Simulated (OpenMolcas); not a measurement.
# Dy³⁺ among point charges: CASSCF levels and susceptibility

Aim: the splitting of the states of Dy³⁺ in the field of 8 point charges, its lowest levels with spin-orbit coupling and its magnetic susceptibility.

The numbers are computed with OpenMolcas 26.06 (state-averaged CASSCF, spin-orbit coupling by RASSI with atomic mean-field integrals), except any that are marked as measured or tabulated.

**1. The atom as given**

- Species: Dy³⁺ (dysprosium, Z = 66, 63 electrons)
- Basis: ANO-RCC-VDZP [7s6p4d2f1g], 68 functions
- Scalar Hamiltonian: DKH2, point nucleus
- Inactive shells: 1s 2s 2p 3s 3p 3d 4s 4p 4d 5s 5p
- Active space: 9 electrons in 7 orbitals (4f)
- Some configurations of this space: 4f⁹
- Orbitals: optimised for the highest spin of each parity, averaged over all roots

The outer shells:

4f9
```
4f [↑↓][↑↓][↑ ][↑ ][↑ ][↑ ][↑ ]
```

The ion sits among 8 point charges of -1 e arranged as a cube (Oh), 2.9 Å from the ion.

The work runs as a chain of OpenMolcas steps in one folder; each step below is one input file. Labels, J, g values, rates, χT and fits are worked out afterwards by a script from the matrices that RASSI stores. The input lists half of the charges; inversion (Group=XYZ) makes the rest.

**2. One- and two-electron integrals**

Input file a.inp:

```
&GATEWAY
Coord
1

Dy 0.0 0.0 0.0
Basis=ANO-RCC-VDZP
Group=XYZ
NoMove
AngMom=0.0 0.0 0.0
AMFI
XField
4 Angstrom 0
1.674316 1.674316 1.674316 -1.000000
1.674316 1.674316 -1.674316 -1.000000
1.674316 -1.674316 1.674316 -1.000000
1.674316 -1.674316 -1.674316 -1.000000
&SEWARD
```

What it wrote:

```text
Basis set label: DY.ANO-RCC...7S6P4D2F1G.

      Electronic valence basis set:
      ------------------
      Associated Effective Charge  66.000000 au
      Associated Actual Charge     66.000000 au
      Nuclear Model: Point charge

      Shell  nPrim  nBasis  Cartesian Spherical Contaminant
         s      25       7        X
         p      22       6        X
         d      15       4                 X
         f      11       2                 X
         g       4       1                 X
                  Relativistic Douglas-Kroll-Hess integrals:
                    - DKH order of Hamiltonian: 2
                    - DKH order of Properties : 0
                  Atomic mean-field integrals
```

**3. Reference wave functions, sextets of odd parity, 21 roots**

Input file a.inp:

```
&RASSCF
FileOrb=start.orb
Symmetry=2
Spin=6
nActEl=9 0 0
Inactive=15 12
Ras2=0 7
CIRoot=21 21 1
SDav=21
CIMx=300
Iter=120 100
PrWF=0.3
OrbListing=Nothing
MaxOrb=0
>>> COPY $Project.JobIph JOB001
```

start.orb holds the contracted functions of the basis, ordered by shell, or the orbitals of the step before.

What it wrote, shortened:

```text
[...]
      Number of active orbitals                  7
[...]
      Spin quantum number                      2.5
[...]
      Active orbitals                            0   7
[...]
      Number of CSFs                            21
      Number of root(s) required                21
[...]
      Convergence after 37 iterations
[...]
      Natural orbitals and occupation numbers for root  1
      sym 2:   1.027285   1.027285   1.364749   1.607966   1.364749   1.000000   1.607966
      Natural orbitals and occupation numbers for root  2
      sym 2:   1.608857   1.027873   1.027873   1.000000   1.363271   1.608857   1.363271
      Natural orbitals and occupation numbers for root  3
      sym 2:   1.350356   1.033697   1.033697   1.615947   1.350356   1.615947   1.000000
::    RASSCF root number  1 Total energy: -12149.45181996
::    RASSCF root number  2 Total energy: -12149.45181996
::    RASSCF root number  3 Total energy: -12149.45181996
[...]
::    RASSCF root number 18 Total energy: -12149.41755213
::    RASSCF root number 19 Total energy: -12149.29302797
::    RASSCF root number 20 Total energy: -12149.29302797
::    RASSCF root number 21 Total energy: -12149.29302797
```

**4. CASSCF: quartets of odd parity, 162 roots**

Input file a.inp:

```
&RASSCF
FileOrb=start.orb
Symmetry=2
Spin=4
nActEl=9 0 0
Inactive=15 12
Ras2=0 7
CIRoot=162 162 1
SDav=224
CIMx=300
Iter=120 100
PrWF=0.3
OrbListing=Nothing
MaxOrb=0
CIOnly
>>> COPY $Project.JobIph JOB002
```

What it wrote, shortened:

```text
[...]
      Number of active orbitals                  7
[...]
      Spin quantum number                      1.5
[...]
      Active orbitals                            0   7
[...]
      Number of CSFs                           224
      Number of root(s) required               162
[...]
      Natural orbitals and occupation numbers for root  1
      sym 2:   1.393702   1.046125   1.257590   1.393702   1.393702   1.257590   1.257590
      Natural orbitals and occupation numbers for root  2
      sym 2:   1.375687   1.070385   1.273231   1.388136   1.321413   1.425852   1.145296
      Natural orbitals and occupation numbers for root  3
      sym 2:   1.381935   1.063760   1.151088   1.424292   1.393024   1.260777   1.325124
::    RASSCF root number  1 Total energy: -12149.33881142
::    RASSCF root number  2 Total energy: -12149.33877627
::    RASSCF root number  3 Total energy: -12149.33877627
[...]
::    RASSCF root number 27 Total energy: -12149.33696583
::    RASSCF root number 28 Total energy: -12149.33692508
::    RASSCF root number 29 Total energy: -12149.33680159
::    RASSCF root number 30 Total energy: -12149.33680159
```

CIOnly: the orbitals of an earlier block are kept, and only the CI is solved.

**5. CASSCF: doublets of odd parity, 162 roots**

Input file a.inp:

```
&RASSCF
FileOrb=start.orb
Symmetry=2
Spin=2
nActEl=9 0 0
Inactive=15 12
Ras2=0 7
CIRoot=162 162 1
SDav=490
CIMx=300
Iter=120 100
PrWF=0.3
OrbListing=Nothing
MaxOrb=0
CIOnly
>>> COPY $Project.JobIph JOB003
```

What it wrote, shortened:

```text
[...]
      Number of active orbitals                  7
[...]
      Spin quantum number                      0.5
[...]
      Active orbitals                            0   7
[...]
      Number of CSFs                           490
      Number of root(s) required               162
[...]
      Natural orbitals and occupation numbers for root  1
      sym 2:   1.305194   1.038406   1.393844   1.497393   1.224769   1.205335   1.335059
      Natural orbitals and occupation numbers for root  2
      sym 2:   1.519581   1.034690   1.292409   1.343311   1.246611   1.378104   1.185294
      Natural orbitals and occupation numbers for root  3
      sym 2:   1.191972   1.035569   1.250844   1.371985   1.519663   1.252896   1.377072
::    RASSCF root number  1 Total energy: -12149.28214366
::    RASSCF root number  2 Total energy: -12149.28214366
::    RASSCF root number  3 Total energy: -12149.28214366
[...]
::    RASSCF root number 27 Total energy: -12149.27422452
::    RASSCF root number 28 Total energy: -12149.27422452
::    RASSCF root number 29 Total energy: -12149.27422452
::    RASSCF root number 30 Total energy: -12149.27419597
```

CIOnly: the orbitals of an earlier block are kept, and only the CI is solved.

**6. State interaction with spin-orbit coupling**

Input file a.inp:

```
&RASSI
NrOfJobIphs=3 21 108 35
1 2 3 4 5 6 7 8 9 10 11 12 13 14 15 16 17 18 19 20 21
1 2 3 4 5 6 7 8 9 10 11 12 13 14 15 16 17 18 19 20 21 22 23 24 25 26 27
28 29 30 31 32 33 34 35 36 37 38 39 40 41 42 43 44 45 46 47 48 49 50 51
52 53 54 55 56 57 58 59 60 61 62 63 64 65 66 67 68 69 70 71 72 73 74 75
76 77 78 79 80 81 82 83 84 85 86 87 88 89 90 91 92 93 94 95 96 97 98 99
100 101 102 103 104 105 106 107 108
1 2 3 4 5 6 7 8 9 10 11 12 13 14 15 16 17 18 19 20 21 22 23 24 25 26 27
28 29 30 31 32 33 34 35
IphNames
JOB001
JOB002
JOB003
EJob
SpinOrbit
DIPRint=1.0
SOCoupling=1000.0
Subsets=2
Property=9
'ANGMOM' 1 'ANGMOM' 2 'ANGMOM' 3 'MLTPL  1' 1 'MLTPL  1' 2 'MLTPL  1' 3
'AMFI' 1 'AMFI' 2 'AMFI' 3
SOProperty=3
'ANGMOM' 1 'ANGMOM' 2 'ANGMOM' 3
```

What it wrote, shortened:

```text
SPIN-FREE ENERGIES:
  (Shifted by EMIN (a.u.) =     -12149.4518199576)
 SF State       Relative EMIN(au)   Rel lowest level(eV)    D:o, cm**(-1)      L_eff
     1             0.0000000000        0.0000000000              0.0000         5.0
     2             0.0000000000        0.0000000000              0.0000         5.0
     3             0.0000000000        0.0000000000              0.0000         5.0
     4             0.0000286090        0.0007784914              6.2790         5.0
     5             0.0000286090        0.0007784914              6.2790         5.0
     6             0.0003476403        0.0094597737             76.2982         5.0
     7             0.0003476403        0.0094597737             76.2982         5.0
     8             0.0003476403        0.0094597737             76.2982         5.0
     9             0.0003546308        0.0096499949             77.8325         5.0
    10             0.0003546308        0.0096499949             77.8325         5.0
[...]
Eigenvalues of complex Hamiltonian:
   -----------------------------------
  (Shifted by EMIN (a.u.) =     -12149.4518199576)
 SO State       Relative EMIN(au)   Rel lowest level(eV)    D:o, cm**(-1)     J-value
     1            -0.0292214556        0.0000000001              0.0000         5.7
     2            -0.0292214556        0.0000000000              0.0000         6.3
     3            -0.0292214556        0.0000000001              0.0000         5.8
     4            -0.0292214556        0.0000000000              0.0000         6.3
     5            -0.0291589020        0.0017021711             13.7289         5.8
     6            -0.0291589020        0.0017021710             13.7289         6.3
     7            -0.0291589020        0.0017021710             13.7289         6.3
     8            -0.0291589020        0.0017021711             13.7289         5.8
     9            -0.0291309323        0.0024632645             19.8676         6.0
    10            -0.0291309323        0.0024632645             19.8676         6.0
    11            -0.0289373038        0.0077321642             62.3641         5.3
[...]
```

These steps took 60 s in all on 1 thread, shared host.

Spin-free states, with their symmetry labels:

| state | degeneracy | E (cm-1) | free-ion L (%) |
| --- | --- | --- | --- |
| 6T1 | 3 | 0 | H (100) |
| 6E | 2 | 6 | H (100) |
| 6T2 | 3 | 76 | H (100) |
| 6T1 | 3 | 78 | H (100) |
| 6A2 | 1 | 7456 | F (100) |
| 6T2 | 3 | 7499 | F (100) |
| 6T1 | 3 | 7521 | F (100) |
| 4A1 | 1 | 24803 | I (100) |
| 4T1 | 3 | 24810 | I (100) |
| 4T2 | 3 | 24819 | I (99) |
| 4A2 | 1 | 24849 | I (97) |
| 4T2 | 3 | 24862 | I (99) |
| 4E | 2 | 24866 | I (100) |
| 4A2 | 1 | 25082 | F (97) |
| 4T2 | 3 | 25115 | F (98) |
| 4T1 | 3 | 25153 | F (99) |
| 4A2 | 1 | 25198 | M (100) |
| 4T2 | 3 | 25202 | M (99) |
| 4T1 | 3 | 25208 | M (99) |
| 4A1 | 1 | 25217 | M (100) |
| 4T1 | 3 | 25244 | M (100) |
| 4E | 2 | 25248 | M (100) |
| 4T2 | 3 | 25282 | M (100) |
| 4T1 | 3 | 25286 | M (100) |

With spin-orbit coupling:

```
E (cm-1)  Degeneracy  Label  2S+1     J  abs mJ (%)               g
     0.0           4     Γ8     6  7.50   11/2 (43)                
    13.7           4     Γ8     6  7.50    7/2 (34)                
    19.9           2     Γ7     6  7.50   13/2 (40)  7.52 7.52 7.52
    62.4           4     Γ8     6  7.50   15/2 (33)                
    62.8           2     Γ6     6  7.50    1/2 (52)  6.63 6.63 6.64
    3573           2     Γ6     6  6.50    9/2 (69)  6.40 6.40 6.40
    3577           4     Γ8     6  6.50    7/2 (37)                
    3582           2     Γ7     6  6.50    5/2 (59)  0.42 0.42 0.42
    3595           2     Γ7     6  6.50    3/2 (58)  1.26 1.26 1.26
    3599           4     Γ8     6  6.50    1/2 (43)                
    6141           2     Γ7     6  5.50    3/2 (46)  4.40 4.40 4.40
    6145           4     Γ8     6  5.50    1/2 (38)                
    6149           2     Γ6     6  5.50    7/2 (73)  4.42 4.42 4.42
    6151           4     Γ8     6  5.50    9/2 (41)                
    8112           4     Γ8     6  4.50    3/2 (32)                
    8117           2     Γ6     6  4.50    1/2 (58)  3.90 3.90 3.90
    8126           4     Γ8     6  4.50    7/2 (47)                
    9670           4     Γ8     6  3.50    3/2 (37)                
    9676           2     Γ6     6  3.50    1/2 (58)  1.91 1.91 1.91
    9684           2     Γ7     6  3.50    5/2 (75)  2.59 2.59 2.59
    9908           2     Γ6     6  5.50    7/2 (73)  5.31 5.31 5.31
    9913           4     Γ8     6  5.50    9/2 (40)                
    9931           2     Γ7     6  5.50    3/2 (46)  5.31 5.31 5.31
    9938           4     Γ8     6  5.50    1/2 (43)
```

The table of states holds 24 of 66 computed; the rest, higher up, is left out. Principal g values are given for doublets only; a zero marks a field direction without first-order Zeeman splitting.

Powder χT (cm³ K/mol): 10.55 at 2 K, 11.72 at 5 K, 12.82 at 10 K, 13.48 at 20 K, 13.88 at 50 K, 14.00 at 100 K, 14.03 at 150 K, 14.04 at 200 K, 14.05 at 250 K, 14.06 at 300 K.

Stevens parameters of the J = 15/2 multiplet, 63 cm⁻¹ wide (cm⁻¹): B40 = 1.941e-03, B44 = 9.706e-03, B60 = 1.480e-06, B64 = -3.109e-05.

Orbitals of the lowest block (energies include the constant potential of the surroundings):

| shell | space | energy (hartree) | mean occupation | ⟨r²⟩ (bohr²) |
| --- | --- | --- | --- | --- |
| 1s | inactive | -1983.5068 | 2.000 | 0.000576 |
| 2s | inactive | -334.8171 | 2.000 | 0.00943 |
| 2p | inactive | -297.6286 | 6.000 | 0.00764 |
| 3s | inactive | -76.2995 | 2.000 | 0.0624 |
| 3p | inactive | -64.5784 | 6.000 | 0.0626 |
| 3d | inactive | -49.1247 | 10.000 | 0.0527 |
| 4s | inactive | -15.8271 | 2.000 | 0.317 |
| 4p | inactive | -11.8517 | 6.000 | 0.357 |
| 4d | inactive | -6.2388 | 10.000 | 0.432 |
| 4f | RAS2 |  | 9.000 | 0.790 |
| 5s | inactive | -1.8363 | 2.000 | 1.91 |
| 5p | inactive | -0.7584 | 6.000 | 2.53 |

**7. Outcome**

| quantity | value |
| --- | --- |
| method | CASSCF |
| spin-free ground state | 6T1, 3-fold in its orbital part |
| first state of the same spin within the active space | 6E at 6.28 cm⁻¹ |
| lowest level | 4-fold Γ8 |
| next level | 13.7 cm⁻¹ |
| χT at 300 K | 14.06 cm³ K/mol |
| effective moment at 300 K | 10.60 μB |

What this shows: The spin-free ground state (6T1) comes to 100 % from free-ion H terms and keeps the highest spin of the shell. The quartets, doublets rest on orbitals optimised for another spin in at least one step, which raises them against the optimised states. Not all states of the active space went into the spin-orbit step. High states of lower spin are left out of the spin-orbit mixing, and CASSCF puts spin-flip levels too high. Point charges carry no covalency, so the field is a model and not that of real ligands.
